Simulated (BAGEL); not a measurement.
# SiH2Br2 (dibromosilane) at HF/3-21G (density fitting with cc-pvqz-jkfit)

Aim: the vertical ionisation energy of SiH2Br2 (dibromosilane) at HF/3-21G (density fitting with cc-pvqz-jkfit), from 2 runs. 

The results are computed with BAGEL 1.2.2.

4 further runs of the same task are left out: 4 set aside as unsound or not needed. Runs told in other sessions of the task aren't counted.

**1. The system as given**

The species is SiH2Br2 (5 atoms), meant as a singlet with charge 0. SMILES: `Br[SiH2]Br`. The shape is that of a PBE0-D4/def2-TZVP optimisation.

Bond lengths: Br1–Si2 2.207 Å, Si2–Br3 2.207 Å, Si2–H4 1.476 Å, Si2–H5 1.476 Å. Angles: Br1–Si2–Br3 110.8°, Br1–Si2–H4 108.4°, Br1–Si2–H5 108.4°, Br3–Si2–H4 108.4°, Br3–Si2–H5 108.4°, H4–Si2–H5 112.5°.

**2. A single-point energy at HF/3-21G (density fitting with cc-pvqz-jkfit)**

Input file calc.json:

```json
{ "bagel": [

{
  "title": "molecule",
  "basis": "3-21g",
  "df_basis": "cc-pvqz-jkfit",
  "angstrom": true,
  "geometry": [
    { "atom": "Br", "xyz": [      -1.672690,      -1.239290,       0.362310 ] },
    { "atom": "Si", "xyz": [       0.158230,      -0.046290,       0.054680 ] },
    { "atom": "Br", "xyz": [      -0.295570,       1.814160,      -1.042010 ] },
    { "atom": "H", "xyz": [       1.103430,      -0.843230,      -0.751710 ] },
    { "atom": "H", "xyz": [       0.706590,       0.314640,       1.376730 ] }
  ]
},

{ "title": "hf" },

{ "title": "print", "file": "orbitals.molden", "orbitals": true }

]}
```

The run is started by

```console
BAGEL_NUM_THREADS=1 BAGEL calc.json > calc.out
```

What it wrote:

```text
* using 1 threads per process

  ===============================================================
  ===============================================================

  *** Geometry ***

  { "atom" : "Br", "xyz" : [     -3.160926,     -2.341919,      0.684667 ] },
  { "atom" : "Si", "xyz" : [      0.299011,     -0.087475,      0.103330 ] },
  { "atom" : "Br", "xyz" : [     -0.558546,      3.428266,     -1.969114 ] },
  { "atom" : "H", "xyz" : [      2.085180,     -1.593474,     -1.420526 ] },
  { "atom" : "H", "xyz" : [      1.335262,      0.594583,      2.601643 ] },

  Number of auxiliary basis functions:      686

  Since a DF basis is specified, we compute 2- and 3-index integrals:
    o Being stored without compression. Storage requirement is 0.020 GB

  Number of basis functions:       61
  Number of electrons      :       86

    * METHOD: MOLECULE                             0.44

  *** RHF ***

  === Nuclear Repulsion ===
   448.2792628212

      * DIIS with orbital gradients will be used.

  === RHF iteration (3-21g) ===
      0      -5408.64849165          0.00748759           0.15
      1      -5408.69823252          0.00261080           0.14
      2      -5408.70346348          0.00039683           0.14
      3      -5408.70364483          0.00005270           0.14
      4      -5408.70365054          0.00001520           0.14
      5      -5408.70365099          0.00000275           0.14
      6      -5408.70365101          0.00000043           0.14
      7      -5408.70365101          0.00000008           0.14
      8      -5408.70365101          0.00000002           0.14
      9      -5408.70365101          0.00000001           0.15
    * SCF iteration converged.

    * Permanent dipole moment:
           (   -0.759680,     0.222145,    -0.262479) a.u.

    * METHOD: HF                                   1.64

    * METHOD: PRINT                                0.01

  ===============================================================
```

Run time: 2.2 s. Hardware: 1 thread of Arm Neoverse V1, shared host.

**3. The doublet cation at the same level**

Input file job.json:

```json
{ "bagel" : [

{
  "title" : "molecule",
  "basis" : "3-21g",
  "df_basis" : "cc-pvqz-jkfit",
  "angstrom" : "true",
  "geometry" : [
    { "atom" : "Br", "xyz" : [      -1.672690,      -1.239290,       0.362310 ] },
    { "atom" : "Si", "xyz" : [       0.158230,      -0.046290,       0.054680 ] },
    { "atom" : "Br", "xyz" : [      -0.295570,       1.814160,      -1.042010 ] },
    { "atom" : "H", "xyz" : [       1.103430,      -0.843230,      -0.751710 ] },
    { "atom" : "H", "xyz" : [       0.706590,       0.314640,       1.376730 ] }
  ]
},

{
  "title" : "uhf",
  "charge" : 1,
  "nopen" : 1
},

{
  "title" : "print",
  "file" : "orbitals.molden",
  "orbitals" : "true"
}

]}
```

The run is started by

```console
BAGEL_NUM_THREADS=1 BAGEL job.json > job.out
```

What it wrote:

```text
* using 1 threads per process

  ===============================================================
  ===============================================================

  *** Geometry ***

  { "atom" : "Br", "xyz" : [     -3.160926,     -2.341919,      0.684667 ] },
  { "atom" : "Si", "xyz" : [      0.299011,     -0.087475,      0.103330 ] },
  { "atom" : "Br", "xyz" : [     -0.558546,      3.428266,     -1.969114 ] },
  { "atom" : "H", "xyz" : [      2.085180,     -1.593474,     -1.420526 ] },
  { "atom" : "H", "xyz" : [      1.335262,      0.594583,      2.601643 ] },

  Number of auxiliary basis functions:      686

  Since a DF basis is specified, we compute 2- and 3-index integrals:
    o Being stored without compression. Storage requirement is 0.020 GB

  Number of basis functions:       61
  Number of electrons      :       86

    * METHOD: MOLECULE                             0.44

  *** Open-shell HF ***

  === Nuclear Repulsion ===
   448.2792628212

      * DIIS with orbital gradients will be used.

  === UHF iteration (3-21g) ===
      0      -5408.18158472          0.02051218           0.29
      1      -5408.27415694          0.00964222           0.27
      2      -5408.29105644          0.00390689           0.29
      3      -5408.29497524          0.00119112           0.31
      4      -5408.29637223          0.00050515           0.31
      5      -5408.29671179          0.00011331           0.29
      6      -5408.29677075          0.00004384           0.28
      7      -5408.29679017          0.00003175           0.28
      8      -5408.29679663          0.00003589           0.28
      9      -5408.29679501          0.00002706           0.28
     10      -5408.29679959          0.00001037           0.27
     11      -5408.29680081          0.00000276           0.27
     12      -5408.29680089          0.00000078           0.32
     13      -5408.29680090          0.00000046           0.28
     14      -5408.29680091          0.00000019           0.29
     15      -5408.29680091          0.00000006           0.29
     16      -5408.29680091          0.00000005           0.28
     17      -5408.29680091          0.00000004           0.28
     18      -5408.29680091          0.00000003           0.29
     19      -5408.29680091          0.00000001           0.32
     20      -5408.29680091          0.00000001           0.28
    * SCF iteration converged.

    * S^2 (UHF) is 0.7642

    * Permanent dipole moment:
           (   -1.157552,     0.338557,    -0.399994) a.u.

    * METHOD: UHF                                  6.31

    * METHOD: PRINT                                0.01

  ===============================================================
```

Wall time 6.9 s (1 thread of Arm Neoverse V1, shared host).

**4. What came out**

At HF/3-21G (density fitting with cc-pvqz-jkfit):

```
                                          quantity           value
                     singlet SiH2Br2: total energy  -5408.70365 Eh
                    singlet SiH2Br2: dipole moment          2.12 D
                      singlet SiH2Br2: HOMO energy       -11.34 eV
                      singlet SiH2Br2: LUMO energy         2.85 eV
                    singlet SiH2Br2: HOMO–LUMO gap        14.20 eV
                      doublet cation: total energy  -5408.29680 Eh
                              doublet cation: ⟨S²⟩           0.764
vertical ionisation energy (to the doublet cation)       11.071 eV
```

What this shows: Removing an electron at fixed nuclei costs 11.07 eV (1068 kJ/mol). The negative HOMO energy of the first species, 11.34 eV, lies 0.27 eV above that difference.
